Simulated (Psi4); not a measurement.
# DSD-PBEP86/def2-SVP (density fitting for correlation) run of CH5AlO2 (SMILES C[Al](O)O)

Aim: the vertical ionisation energy of CH5AlO2 at DSD-PBEP86/def2-SVP (density fitting for correlation), from 2 runs. 

Program for the calculation: Psi4 1.11.

**1. Starting point**

The species is CH5AlO2 (9 atoms), meant as a singlet with charge 0. As SMILES, `C[Al](O)O`. The coordinates come from a PBE0-D4/def2-TZVP relaxation. This is one conformer, not always the lowest.

Bond lengths: C1–Al2 1.933 Å, Al2–O3 1.698 Å, Al2–O4 1.698 Å, C1–H5 1.093 Å, C1–H6 1.092 Å, C1–H7 1.094 Å, O3–H8 0.954 Å, O4–H9 0.955 Å. Some angles: C1–Al2–O3 118.6°, C1–Al2–O4 119.1°, O3–Al2–O4 122.3°, Al2–C1–H5 111.1°, Al2–C1–H6 111.7°, Al2–C1–H7 110.8°, Al2–O3–H8 125.6°, Al2–O4–H9 125.4°, H5–C1–H6 108.4°, H5–C1–H7 106.8°.

**2. The energy at DSD-PBEP86/def2-SVP (density fitting for correlation)**

Contents of job.py:

```python
import psi4

psi4.set_memory('2200 MB')
psi4.set_num_threads(1)
psi4.core.set_output_file('output.dat', False)

molecule = psi4.geometry("""
C     -0.025110     1.109820    -1.034090
Al    -0.001290    -0.302910     0.285630
O      0.957740    -1.672870    -0.006720
O     -0.933740    -0.131550     1.694140
H     -0.226970     0.712350    -2.032300
H     -0.780650     1.863510    -0.803740
H      0.945840     1.611200    -1.084700
H      1.048330    -2.422320     0.577320
H     -0.984140    -0.767250     2.404460
symmetry c1
""")

psi4.set_options({
    'puream': True,
    'e_convergence': 1e-09,
    'd_convergence': 1e-08,
    'scf_type': 'pk',
    'dft_radial_points': 99,
    'dft_spherical_points': 590,
    'num_frozen_docc': 8,
})

energy_value, wavefunction = psi4.energy("dsd-pbep86/def2-SVP", return_wfn=True)
print(f'total energy {energy_value:.8f} hartree = {energy_value * 27.211386:.5f} eV')
```

On the command line:

```bash
$ python job.py
```

output.dat (excerpt; [...] marks lines left out):

```text
[...]
  Running in c1 symmetry.
[...]
  Nuclear repulsion =  158.332931051724813
[...]
  Multiplicity = 1
[...]
  Nalpha       = 20
  Nbeta        = 20
[...]
    Number of basis functions: 85
[...]
   @RKS iter   1:  -432.63279181078724   -9.38492e-01   9.91541e-03 DIIS/ADIIS
[...]
   @RKS iter  11:  -432.93488380463202    9.40531e-10   3.29935e-09 DIIS
[...]
    Orbital Energies [Eh]
    ---------------------
    Doubly Occupied:
       1A    -57.586141     2A    -20.029497     3A    -20.029196
       4A    -10.826700     5A     -4.613379     6A     -3.013268
       7A     -3.010536     8A     -3.008277     9A     -1.171471
      10A     -1.161265    11A     -0.826422    12A     -0.625518
      13A     -0.605099    14A     -0.488378    15A     -0.486295
      16A     -0.478504    17A     -0.442307    18A     -0.428665
      19A     -0.423320    20A     -0.389558
[...]
  @RKS Final Energy:  -432.93488380463202
   => Energetics <=
    Nuclear Repulsion Energy =            158.3329310517248132
    One-Electron Energy =                -914.4798988726749940
    Two-Electron Energy =                 335.5145666285646939
    DFT Exchange-Correlation Energy =     -12.3024826122465303
    Empirical Dispersion Energy =           0.0000000000000000
    VV10 Nonlocal Energy =                  0.0000000000000000
    Total Energy =                       -432.9348838046320225
[...]
 Multipole Moments:
 ------------------------------------------------------------------------------------
     Multipole            Electronic (a.u.)      Nuclear  (a.u.)        Total (a.u.)
 ------------------------------------------------------------------------------------
 L = 1.  Multiply by 2.5417464519 to convert [e a0] to [Debye]
 Dipole X            :          0.0237019            0.0010824            0.0247844
 Dipole Y            :         -2.9333486            2.3336815           -0.5996671
 Dipole Z            :          2.7541211           -2.1954114            0.5587097
 Magnitude           :                                                    0.8199825
[...]
```

Standard output:

```text
total energy -433.24279341 hartree = -11789.13688 eV
```

Wall time 11 s (1 thread of Intel Xeon 6975P-C (Granite Rapids), shared host); peak memory 1.2 GiB.

**3. The doublet cation at the same level**

Contents of ch5alo2.in:

```
memory 2.2 GB

molecule {
  1 2
  C     -0.025110     1.109820    -1.034090
  Al    -0.001290    -0.302910     0.285630
  O      0.957740    -1.672870    -0.006720
  O     -0.933740    -0.131550     1.694140
  H     -0.226970     0.712350    -2.032300
  H     -0.780650     1.863510    -0.803740
  H      0.945840     1.611200    -1.084700
  H      1.048330    -2.422320     0.577320
  H     -0.984140    -0.767250     2.404460
  symmetry c1
  no_reorient
  no_com
}

set {
  basis def2-SVP
  reference uks
  puream true
  e_convergence 1e-09
  d_convergence 1e-08
  scf_type pk
  dft_radial_points 99
  dft_spherical_points 590
  num_frozen_docc 8
  maxiter 100
}

result, w = energy("dsd-pbep86", return_wfn=True)
```

On the command line:

```bash
$ psi4 -i ch5alo2.in -o ch5alo2.out -n 1
```

ch5alo2.out (excerpt; [...] marks lines left out):

```text
[...]
  Running in c1 symmetry.
[...]
  Nuclear repulsion =  158.332931051724785
[...]
  Multiplicity = 2
[...]
  Nalpha       = 20
  Nbeta        = 19
[...]
    Number of basis functions: 85
[...]
   @UKS iter   1:  -432.32069251423258   -6.26392e-01   8.68811e-03 DIIS/ADIIS
[...]
   @UKS iter  14:  -432.54627588869084   -3.18323e-12   6.05168e-09 DIIS
[...]
   @S^2 Observed:                7.541746410E-01
[...]
    Orbital Energies [Eh]
    ---------------------
    Alpha Occupied:
       1A    -57.885057     2A    -20.228219     3A    -20.227754
       4A    -11.183015     5A     -4.906522     6A     -3.306892
       7A     -3.304462     8A     -3.300584     9A     -1.366502
      10A     -1.355437    11A     -1.184323    12A     -0.846960
      13A     -0.822023    14A     -0.812236    15A     -0.793970
      16A     -0.771264    17A     -0.670715    18A     -0.636981
      19A     -0.621339    20A     -0.615326
    Alpha Virtual:
      21A     -0.138963    22A     -0.127870    23A     -0.049125
      24A     -0.045764    25A     -0.019710    26A     -0.005979
[...]
  @UKS Final Energy:  -432.54627588869084
   => Energetics <=
    Nuclear Repulsion Energy =            158.3329310517247848
    One-Electron Energy =                -904.3446356017703920
    Two-Electron Energy =                 325.6682814463300133
    DFT Exchange-Correlation Energy =     -12.2028527849752741
    Empirical Dispersion Energy =           0.0000000000000000
    VV10 Nonlocal Energy =                  0.0000000000000000
    Total Energy =                       -432.5462758886908432
[...]
 Multipole Moments:
 ------------------------------------------------------------------------------------
     Multipole            Electronic (a.u.)      Nuclear  (a.u.)        Total (a.u.)
 ------------------------------------------------------------------------------------
 L = 1.  Multiply by 2.5417464519 to convert [e a0] to [Debye]
 Dipole X            :         -0.0560462            0.0509848           -0.0050614
 Dipole Y            :         20.8604279          -20.2517791            0.6086487
 Dipole Z            :        -19.5944151           19.0277468           -0.5666682
 Magnitude           :                                                    0.8316200
[...]
```

It took 17 s on 1 thread of Intel Xeon 6975P-C (Granite Rapids), shared host; peak memory 1.2 GiB.

**4. What came out**

At DSD-PBEP86/def2-SVP (density fitting for correlation), 8 core orbitals frozen:

| quantity | value |
| --- | --- |
| singlet CH5AlO2: total energy | -433.24279 Eh |
| singlet CH5AlO2: HOMO energy (SCF part's orbitals) | -10.60 eV |
| singlet CH5AlO2: LUMO energy (SCF part's orbitals) | 1.86 eV |
| singlet CH5AlO2: HOMO–LUMO gap (SCF part's orbitals) | 12.46 eV |
| doublet cation: total energy | -432.83886 Eh |
| doublet cation: HOMO energy (SCF part's orbitals) (highest over α and β) | -16.72 eV |
| doublet cation: LUMO energy (SCF part's orbitals) (lowest over α and β) | -10.61 eV |
| doublet cation: ⟨S²⟩ | 0.754 |
| vertical ionisation energy (to the doublet cation) | 10.992 eV |

Removing an electron at fixed nuclei costs 10.99 eV (253 kcal/mol). The negative HOMO energy of the first species, 10.60 eV, lies 0.39 eV below that difference.
